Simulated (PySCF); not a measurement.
# C6H6Cl2Nd (Nd(C6H6)(Cl)2+): the cost of one run

Method: PBE0, Nd lcecp-1-SVP with ECP49, C def2-SVP, H def2-SVP, Cl def2-SVP; scalar-relativistic core potentials, no spin–orbit coupling; program: PySCF 2.14.0.

3 further runs of the same task are left out: 2 for a known fault of the program, 1 that didn't finish.

## (1) Starting geometry

15 atoms, charge 1, spin multiplicity 1.

Bond lengths: Nd1–C2 2.983 Å, Nd1–C3 2.973 Å, Nd1–C4 2.983 Å, Nd1–C5 2.983 Å, Nd1–C6 2.973 Å, Nd1–C7 2.983 Å, Nd1–Cl14 2.489 Å, Nd1–Cl15 2.489 Å, C2–C3 1.405 Å, C2–C7 1.402 Å, C2–H8 1.093 Å, C3–C4 1.405 Å, C3–H9 1.094 Å, C4–C5 1.402 Å, C4–H10 1.093 Å, C5–C6 1.405 Å, C5–H11 1.093 Å, C6–C7 1.405 Å and more. Angles: C2–Nd1–C3 27.3°, C2–Nd1–C4 48.2°, C2–Nd1–C5 56.2°, C2–Nd1–C6 48.2°, C2–Nd1–C7 27.2°, C2–Nd1–Cl14 94.6°, C2–Nd1–Cl15 142.3°, C3–Nd1–C4 27.3°, C3–Nd1–C5 48.2°, C3–Nd1–C6 56.2°, C3–Nd1–C7 48.2°, C3–Nd1–Cl14 115.8°, C3–Nd1–Cl15 115.8°, C4–Nd1–C5 27.2°, C4–Nd1–C6 48.2°, C4–Nd1–C7 56.2°, C4–Nd1–Cl14 142.3°, C4–Nd1–Cl15 94.6° and more.

Coordinates:

```xyz
15
charge 1, multiplicity 1
Nd    0.00000    0.00000   -0.54698
C     1.21850    0.70117    2.08374
C     0.00000    1.40078    2.07483
C    -1.21850    0.70117    2.08374
C    -1.21850   -0.70117    2.08374
C     0.00000   -1.40078    2.07483
C     1.21850   -0.70117    2.08374
H     2.16552    1.24750    2.09924
H     0.00000    2.49487    2.09381
H    -2.16552    1.24750    2.09924
H    -2.16552   -1.24750    2.09924
H     0.00000   -2.49487    2.09381
H     2.16552   -1.24750    2.09924
Cl    2.16381    0.00000   -1.77658
Cl   -2.16381    0.00000   -1.77658
```

Formal oxidation states: Nd +3. Each metal's 3 4f electrons lie in its core potential, so multiplicities, spins and levels count the valence alone. An earlier session relaxed this geometry at PBE0, Nd lcecp-1-SVP with ECP49, C def2-SVP, H def2-SVP, Cl def2-SVP (singlet, point group C2v).

Its energy there is -1185.509877 Eh.

## (2) Atoms moved at random, σ = 0.03 Å

run.py (the lines that set the calculation) reads:

```python
mol = gto.M(atom='''
Nd    -0.00800    -0.00756    -0.51781
C      1.21827     0.70677     2.10754
C     -0.03971     1.38738     2.06679
C     -1.21435     0.71381     2.07088
C     -1.18011    -0.69077     2.10427
C      0.00879    -1.44031     2.06076
C      1.18528    -0.67957     2.05125
H      2.18679     1.24102     2.09622
H     -0.01868     2.49287     2.15848
H     -2.16229     1.26344     2.08513
H     -2.14918    -1.21045     2.08048
H     -0.01597    -2.46115     2.09499
H      2.12685    -1.26478     2.12363
Cl     2.18752    -0.04990    -1.77636
Cl    -2.12521    -0.00079    -1.83719''',
    basis={'Nd': 'lcecp-1-SVP', 'C': 'def2-SVP', 'H': 'def2-SVP', 'Cl': 'def2-SVP'},
    ecp={'Nd': 'lcecp-1-SVP'},
    charge=1, spin=0)
mf = dft.RKS(mol, xc='PBE0')
mf.grids.atom_grid = (50, 194)  # f atoms: unpruned, at least (60, 302)
mf = mf.density_fit()  # fitting sets: Nd AutoAux, C def2-universal-JKFIT, H def2-universal-JKFIT, Cl def2-universal-JKFIT
mf.conv_tol = 1e-08; mf.max_cycle = 55
mf.kernel(dm0)  # dm0: the density of the relaxed state
```

On the command line:

```bash
$ OMP_NUM_THREADS=4 python run.py
```

**Question.** How long does this run take on 4 threads of AMD EPYC 7R43 (Zen 3), shared host?

About 21 s.
